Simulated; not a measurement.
**Se: further runs on a relaxed guess**

This session takes a relaxed cell of Se and sets out to see whether it has a gap, which orbitals make up the states near it and how charge is shared.

Program: an electronic-structure code. Level of theory: DFT PBE, scalar-relativistic, plane waves, PAW. These are calculated values, not measurements.

3 further runs of the same task are left out: 1 that didn't finish, 2 set aside as unsound or not needed.

## (1) The starting structure

Symmetry: P6/mmm, No. 191, hexagonal system. The conventional cell has a = 4.478 Å, b = 4.478 Å, c = 4.538 Å, α = 90.00°, β = 90.00°, γ = 120.00°. Se (site symmetry -6m2) has 3 Se at 2.59 Å as nearest neighbours.

As a file:

```
CELL_PARAMETERS angstrom
4.47785 0.00000 0.00000
-2.23892 3.87793 0.00000
0.00000 0.00000 4.53799
ATOMIC_POSITIONS crystal
Se 0.33333 0.66667 0.00000
Se 0.66667 0.33333 0.00000
```

The cell was relaxed beforehand at this level, from a generated guess; it needn't be the stable form of this composition. At a tolerance of 0.05 Å it has space group P6/mmm (No. 191); it has 39.40 Å³/atom, an uncorrected energy of +0.50 eV/atom over the standard state.

## (2) Static run: bands, density of states and charges

Contents of input.yaml:

```yaml
crystal:
  lattice:
    - [4.4778451439, 0.0, 0.0]
    - [-2.2389225719, 3.8779276488, 0.0]
    - [0.0, 0.0, 4.5379900962]
  atoms:
    - { symbol: Se, position: [0.3333333333, 0.6666666667, 0.0] }
    - { symbol: Se, position: [0.6666666667, 0.3333333333, 0.0] }
basis:
  ecutwfc: 420
kpoints:
  mp_grid: { grid: [12, 12, 12] }
  band_path:
    path:
      - [[0.0, 0.0, 0.0], [0.5, 0.0, 0.0], [0.33333333, 0.33333333, 0.0], [0.0, 0.0, 0.0], [0.0, 0.0, 0.5], [0.5, 0.0, 0.5], [0.33333333, 0.33333333, 0.5], [0.0, 0.0, 0.5]]
      - [[0.5, 0.0, 0.5], [0.5, 0.0, 0.0]]
      - [[0.33333333, 0.33333333, 0.5], [0.33333333, 0.33333333, 0.0]]
    npoints: 14
hamiltonian:
  xc: pbe
scf:
  occupations: { method: gaussian, width: 0.1 }
  n_extra_bands: 6
output:
  forces: true
  stress: true
  eigenvalues: true
  populations: true
  dos: { projected: true, de: 0.02, nscf_kmesh: { grid: [15, 15, 15] } }
  bader: true
  write_density: true
  write_potential: true
  elf: true
  volumetric_format: npy
```

The run is started by

```
$ dft run input.yaml --threads 1 --pin off --max-ram 2560MiB --backend cpu --events-out ev --progress --plain --runs-dir out
```

What it wrote:

```text
Warning: RAYON_NUM_THREADS=1 ignored (pool sized by the plan → 1); use --threads N
scf.n_extra_bands = 6 over 16 filled bands (N_el = 32.0): the run solves 22 bands
Engine: dft, aarch64-unknown-linux-gnu
Pseudopotentials: kind: paw
Pseudopotential: Se, paw, valence charge 16, recommended cutoff 420 eV (normal), Se.paw
Functional definition: PBE
  parameter kappa = 0.804
  parameter beta = 0.06672455060314922
  exchange = pbe_x(kappa = kappa, mu = beta*pi^2/3)
  correlation = pbe_c(beta = beta)
Crystal: 2 atoms, lattice volume = 78.801 Å³
Basis set: ecut = 420 eV, 1533 PW (Γ), exchange–correlation on 60×60×64 points (8 copies of the dense FFT grid, shifted against one another)
Bands: 22, of which v1, the nominal top of the filled ones, is band 16 counted from 1 (15 counted from 0)
Symmetry: 24 space group operations
Space group: P6/mmm (ITA 191), of the structure as read, at distance tolerance 4.3e-5 Å
k-points: 133 of 1728
Non-local potential: Se, projectors of the file, l = 0: 2, l = 1: 2, l = 2: 3, l = 3: 1
PAW form: soft (Blöchl's): semilocal exchange-correlation on the pseudo side does not see the compensation charge
PAW one-centre angular grid: Se, 590 points (default); XC on 64 Gauss nodes
Initial density: superposition of atomic densities (neutral atoms: chi_scale 0, normalization atom), corrected by the library's trained network
Initial wavefunctions: pseudopotential atomic-orbital guess
Functional: x = pbe(κ = 0.804, μ = 0.2195149727645171), c = pbe(β = 0.06672455060314922)
SCF iter   1: F=—  HF=-10937.204277 eV  |F-HF|=—  |Δ(HF+E_count)|=         —  Δρ=1.01e-2  dr2=1.07e-1  ethr=1.77e-3  ⟨swp⟩=5.4  Hψ=13687  notcnv=0  defer=2
preconditioner: auto → LDOS  [metal: Δε(μ)=0.007 eV  Ē_g=11.668 eV  σ=0.100 eV  W_gap=0.04  n_scr=20 (ndim 8)  ℏωp=14.5 eV  f_vac=0.326  D(μ)=3.06/eV (n_scr^D=20)  β→1.0]
SCF iter   2: F=—  HF=-10937.165875 eV  |F-HF|=—  |Δ(HF+E_count)|=   3.84e-2  Δρ=5.49e-3  dr2=1.50e-2  ethr=3.33e-4  ⟨swp⟩=2.0  Hψ=5371  notcnv=0  defer=150
SCF iter   3: F=—  HF=-10937.168034 eV  |F-HF|=—  |Δ(HF+E_count)|=   2.16e-3  Δρ=7.46e-4  dr2=7.59e-4  ethr=4.68e-5  ⟨swp⟩=2.0  Hψ=4179  notcnv=0  defer=150
SCF iter   4: F=—  HF=-10937.168779 eV  |F-HF|=—  |Δ(HF+E_count)|=   7.45e-4  Δρ=2.40e-4  dr2=5.45e-5  ethr=2.37e-6  ⟨swp⟩=2.0  Hψ=4902  notcnv=0  defer=150
SCF iter   5: F=—  HF=-10937.168859 eV  |F-HF|=—  |Δ(HF+E_count)|=   7.98e-5  Δρ=1.17e-4  dr2=1.46e-5  ethr=1.70e-7  ⟨swp⟩=2.0  Hψ=4986  notcnv=0  defer=150
SCF iter   6: F=—  HF=-10937.168895 eV  |F-HF|=—  |Δ(HF+E_count)|=   3.63e-5  Δρ=3.23e-5  dr2=1.65e-6  ethr=4.57e-8  ⟨swp⟩=2.0  Hψ=3638  notcnv=0  defer=150
SCF iter   7: F=-10937.168898 eV  HF=-10937.168898 eV  |F-HF|=2.22e-8  |Δ(HF+E_count)|=   2.30e-6  Δρ=5.19e-6  dr2=4.96e-8  ethr=3.13e-10  ⟨swp⟩=10.1  Hψ=19761  notcnv=0
SCF 1 converged in 7 iterations: F = -10937.168898 eV  dr2 = 4.96e-8
NSCF: frozen V_eff on 129 k-points
NSCF: frozen V_eff on 216 k-points
SCF converged after 7 iterations
Free energy (F): -10937.168898 eV
Harris-Foulkes:  -10937.168898 eV  (|F-HF|=2.22e-8)
Internal energy: -10937.151166 eV  (E = F + TS)
E sigma→0 (E₀):  -10937.160032 eV
Entropy (-TS):   -0.017731 eV (-8.866 meV/atom)
Fermi energy:    3.431227 eV
--- Per-component energies (eV) ---
  E_band       = -936.488445
  E_kinetic    = 232.576173
  E_local      = -6244.910983  (includes V_loc(G=0)·N_el)
  E_nonlocal   = -1188.878141
  E_hartree    = 3011.322779
  E_xc         = -205.903781
  E_vxc        = -192.804181  (∫ρ·V_xc dr)
  E_paw        = -3823.971256  (= ΣΔE_a)
  E_vpaw       = 434.899617  (= ΣTr[D̂ρ^β])
  E_aug_tail   = -0.001189  (compensation charges beyond the density's cutoff)
  E_ewald      = -2717.384768
  E_smearing   = -0.017731  (= −TS)
  E_closure    = 0.000000  (closes the sum)
  Σ components = -10937.168898   (vs F -10937.168898, Δ=0.00e0)
--- Forces (eV/Å), atoms counted from 1 ---
  atom   1  Se     0.00000000     0.00000000     0.00000000
  atom   2  Se    -0.00000000    -0.00000000    -0.00000000
  max |Σ_I F_I| component: 3.70e-17 eV/Å
--- Stress (GPa, compression-positive) ---
       -0.005328      -0.000000      -0.000000
        0.000000      -0.005328      -0.000000
       -0.000000      -0.000000      -0.042873
  P = ⅓ Tr σ = -0.0178 GPa (-0.178 kbar)
--- Band table (eV; the first three rows and the last of 133) ---
  k-point 0: bands = ["-45.2033", "-45.2033", "-45.1802", "-45.1802", "-44.9570", "-44.9570", "-44.9445", "-44.9445", "-44.8879", "-44.8605", "-11.8729", "-6.6822", "-1.2643", "-1.2643", "0.2384", "3.4395", "3.4395", "4.3787", "6.9696", "10.1987", "13.2138", "13.2138"]
  k-point 1: bands = ["-45.2033", "-45.2033", "-45.1802", "-45.1802", "-44.9570", "-44.9570", "-44.9445", "-44.9445", "-44.8879", "-44.8605", "-11.8698", "-6.6798", "-1.2614", "-1.2614", "0.1715", "3.4446", "3.4446", "4.3483", "7.1415", "10.2341", "13.0442", "13.0442"]
  k-point 2: bands = ["-45.2033", "-45.2033", "-45.1802", "-45.1802", "-44.9570", "-44.9570", "-44.9445", "-44.9445", "-44.8879", "-44.8605", "-11.8612", "-6.6731", "-1.2533", "-1.2533", "-0.0009", "3.4588", "3.4588", "4.2672", "7.6217", "10.3365", "12.6657", "12.6657"]
  k-point 132: bands = ["-45.2170", "-45.1924", "-45.1924", "-45.1662", "-44.9583", "-44.9508", "-44.9508", "-44.9433", "-44.8734", "-44.8734", "-9.9568", "-9.9568", "-2.6051", "1.2541", "1.2541", "2.6203", "2.6203", "7.6562", "8.0188", "8.9170", "12.8787", "12.8787"]
--- Löwdin populations: 2 sites ---
  site symbol       q [e]
     0     Se     15.9595
     1     Se     15.9595
  spilling = 0.002534 (of n_electrons = 32.000000)
--- Bader charges: 2 sites ---
  site symbol  charge [e]  shift [e]
     0     Se      0.0000     0.0000
     1     Se      0.0000     0.0000
  estimated error of the sums over rays = 2.2e-6 e
```

It took 29 s on 1 thread of Arm Neoverse V2, shared host; peak memory 0.49 GiB.

By site:

```tsv
atom	Löwdin electrons	Bader charge (e)	Bader volume (Å³)
Se1	15.96	+0.00	35.3
Se2	15.96	+0.00	35.3
```

From bands.tsv, the levels nearest the Fermi level at the path's corners, in eV from the Fermi level:

| point | band 13 | band 14 | band 15 | band 16 | band 17 | band 18 | band 19 | band 20 |
| --- | --- | --- | --- | --- | --- | --- | --- | --- |
| Γ | -4.70 | -4.70 | -3.19 | 0.01 | 0.01 | 0.95 | 3.54 | 6.77 |
| M | -5.46 | -3.36 | -2.09 | -0.86 | 1.49 | 2.84 | 5.66 | 5.78 |
| K | -6.11 | -1.50 | -1.50 | -0.86 | -0.86 | 4.20 | 4.85 | 6.58 |
| Γ | -4.70 | -4.70 | -3.19 | 0.01 | 0.01 | 0.95 | 3.54 | 6.77 |
| A | -4.65 | -4.65 | -4.03 | 0.09 | 0.09 | 0.53 | 6.70 | 7.39 |
| L | -5.40 | -3.27 | -2.81 | -1.52 | 1.52 | 2.88 | 5.84 | 6.77 |
| H | -6.04 | -2.18 | -2.18 | -0.81 | -0.81 | 4.22 | 4.59 | 5.49 |
| A | -4.65 | -4.65 | -4.03 | 0.09 | 0.09 | 0.53 | 6.70 | 7.39 |
| L | -5.40 | -3.27 | -2.81 | -1.52 | 1.52 | 2.88 | 5.84 | 6.77 |
| M | -5.46 | -3.36 | -2.09 | -0.86 | 1.49 | 2.84 | 5.66 | 5.78 |
| H | -6.04 | -2.18 | -2.18 | -0.81 | -0.81 | 4.22 | 4.59 | 5.49 |
| K | -6.11 | -1.50 | -1.50 | -0.86 | -0.86 | 4.20 | 4.85 | 6.58 |

Counts of states by energy window (eV from the Fermi level), total and by projection:

```csv
from,to,total,Se 4p
-6,-5,1.64,1.63
-5,-4,0.53,0.51
-4,-3,1.69,1.55
-3,-2,1.81,1.71
-2,-1,0.96,0.93
-1,0,1.24,1.19
0,1,2.13,1.95
1,2,0.62,0.57
2,3,0.65,0.62
3,4,0.61,0.55
4,5,0.53,0.07
5,6,1.36,0.01
```

A further 24 or so states lie below the table's range.

Density in a lattice plane of the grid's cell (edges 4.48 and 4.48 Å, at 0.000 of the third edge), which holds Se.

Values in e/Å³, 12 rows by 12 columns:
```
 0.01  0.03  0.07  0.17  0.37  0.58  0.57  0.37  0.17  0.07  0.03  0.01
 0.03  0.07  0.18  0.49  1.35  2.30  1.28  0.48  0.17  0.07  0.03  0.03
 0.09  0.17  0.49  2.69 14.28 12.98  2.47  0.48  0.17  0.09  0.07  0.07
 0.18  0.37  1.35 14.28 39.01 14.24  1.50  0.39  0.20  0.17  0.17  0.17
 0.34  0.58  2.30 12.98 14.24  3.03  0.62  0.36  0.39  0.48  0.48  0.37
 0.42  0.57  1.28  2.47  1.50  0.62  0.45  0.62  1.50  2.47  1.28  0.57
 0.34  0.37  0.48  0.48  0.39  0.36  0.62  3.03 14.24 12.98  2.30  0.58
 0.18  0.17  0.17  0.17  0.20  0.39  1.50 14.24 39.01 14.28  1.35  0.37
 0.09  0.07  0.07  0.09  0.17  0.48  2.47 12.98 14.28  2.69  0.49  0.17
 0.03  0.03  0.03  0.07  0.17  0.48  1.28  2.30  1.35  0.49  0.18  0.07
 0.01  0.01  0.03  0.07  0.17  0.37  0.57  0.58  0.37  0.17  0.07  0.03
 0.01  0.01  0.03  0.09  0.18  0.34  0.42  0.34  0.18  0.09  0.03  0.01
```
Columns run along the first of these edges and rows up along the second, over one cell in 12 and 12 even steps from the bottom left corner. Atoms in the plane (fractional): Se at (0.33, 0.67), Se at (0.67, 0.33).

ELF in the same plane.

Ten even steps from ' ' (0.01) to '@' (0.71):
```
        ..::--==****########**++==--::..        
      ..--==**##%%@@@@@@@@%%%%**++--::..        
    ..--++##%%@@@@@@@@@@@@@@%%##**==::..        
....--++##%%@@@@%%####%%@@@@@@##++--::..........
::--++##%%@@%%##++==++##@@@@%%##++--::::::::::::
--==**%%@@@@**--::::==##@@@@%%**==----========--
==**%%@@@@##==::::--++%%@@%%##++==++********++==
**##%%@@@@##==--==**%%@@@@##******##%%%%%%%%##**
**##@@@@@@%%****##@@@@@@%%####%%%%@@@@@@@@@@%%##
####%%@@@@@@@@@@@@@@%%######%%@@@@@@@@@@@@@@%%##
**##%%@@@@@@@@@@%%%%####%%@@@@@@##****%%@@@@@@##
****##%%%%%%%%##******##@@@@%%**==--==##@@@@%%##
====++********++==++##%%@@%%++--::::==##@@@@%%**
----========----==**%%@@@@##==::::--**@@@@%%**==
::::::::::::::--++##%%@@@@##++==++##%%@@%%##++--
............::--++##@@@@@@%%####%%@@@@%%##++--..
          ..::==**##%%@@@@@@@@@@@@@@%%##++--..  
          ..::--++**%%%%@@@@@@@@%%##**==--..    
          ..::--==++**########****==--::..      
          ..::--==++****##****++==--::..        
```
Columns run along the first of these edges and rows up along the second, over one cell in 24 and 20 even steps from the bottom left corner. Atoms in the plane (fractional): Se at (0.33, 0.67), Se at (0.67, 0.33).

Both are smooth fields of the valence electrons: close to the nuclei they are not physical.

Outside the cores ELF peaks at 0.90 beside Se, off the lines to its neighbours, 1.0 Å from Se.

## (3) Changing settings: basis.precision f64, eigensolver.kind davidson

Contents of input.yaml:

```yaml
crystal:
  lattice:
    - [4.4778451439, 0.0, 0.0]
    - [-2.2389225719, 3.8779276488, 0.0]
    - [0.0, 0.0, 4.5379900962]
  atoms:
    - { symbol: Se, position: [0.3333333333, 0.6666666667, 0.0] }
    - { symbol: Se, position: [0.6666666667, 0.3333333333, 0.0] }
basis:
  ecutwfc: 420
  precision: f64
kpoints:
  mp_grid: { grid: [12, 12, 12] }
hamiltonian:
  xc: pbe
scf:
  occupations: { method: gaussian, width: 0.1 }
  eigensolver: { kind: davidson }
output:
  forces: true
  eigenvalues: true
  stress: true
```

The run is started by

```
$ dft run input.yaml --threads 1 --pin off --max-ram 2560MiB --backend cpu --events-out ev --progress --plain --runs-dir out
```

What it wrote, shortened:

```text
Warning: RAYON_NUM_THREADS=1 ignored (pool sized by the plan → 1); use --threads N
[...]
Pseudopotentials: kind: paw
Pseudopotential: Se, paw, valence charge 16, recommended cutoff 420 eV (normal), Se.paw
Functional definition: PBE
[...]
Crystal: 2 atoms, lattice volume = 78.801 Å³
Basis set: ecut = 420 eV, 1533 PW (Γ), exchange–correlation on 60×60×64 points (8 copies of the dense FFT grid, shifted against one another)
Bands: 20, of which v1, the nominal top of the filled ones, is band 16 counted from 1 (15 counted from 0)
Symmetry: 24 space group operations
Space group: P6/mmm (ITA 191), of the structure as read, at distance tolerance 4.3e-5 Å
k-points: 133 of 1728
[...]
SCF iter   1: F=—  HF=-10937.203989 eV  |F-HF|=—  |Δ(HF+E_count)|=         —  Δρ=1.01e-2  dr2=1.05e-1  ethr=1.77e-3  ⟨swp⟩=9.6  Hψ=10865  notcnv=1
[...]
SCF converged after 7 iterations
Free energy (F): -10937.168898 eV
[...]
E sigma→0 (E₀):  -10937.160032 eV
Entropy (-TS):   -0.017731 eV (-8.866 meV/atom)
Fermi energy:    3.431328 eV
[...]
--- Forces (eV/Å), atoms counted from 1 ---
  atom   1  Se    -0.00000000     0.00000000     0.00000000
  atom   2  Se     0.00000000    -0.00000000    -0.00000000
[...]
--- Stress (GPa, compression-positive) ---
       -0.005356       0.000000      -0.000000
        0.000000      -0.005356      -0.000000
       -0.000000      -0.000000      -0.042902
  P = ⅓ Tr σ = -0.0179 GPa (-0.179 kbar)
--- Band table (eV; the first three rows and the last of 133) ---
  k-point 0: bands = ["-45.2035", "-45.2035", "-45.1804", "-45.1804", "-44.9572", "-44.9572", "-44.9446", "-44.9446", "-44.8880", "-44.8607", "-11.8728", "-6.6821", "-1.2642", "-1.2642", "0.2385", "3.4395", "3.4395", "4.3788", "6.9696", "10.1990"]
[...]
```

It took 12 s on 1 thread of Arm Neoverse V2, shared host; peak memory 0.38 GiB.

```tsv
run	ending	energy change	pressure (GPa)	gap (eV)	force (eV/Å)	cycles	time
step 2	converged	0	0.0	0.00	0.00	7	29 s
variant	converged	0.0 meV/atom	0.0	0.00	0.00	7	12 s
```

Energy and cycle count are those of the reference, so the change (arithmetic precision and solver) left the result and the number of cycles as they were.

## (4) Summary of results

```
                 quantity                 value
                      gap          none (metal)
states at the Fermi level  4.40 per eV per cell
            Bader charges            Se +0.00 e
```

What this shows: It comes out metallic. Of the projected weight within 0.25 eV of the Fermi level, the largest part is Se 4p (95 %). Spin polarisation is off in the runs that give these values; a magnetic solution could lie lower.
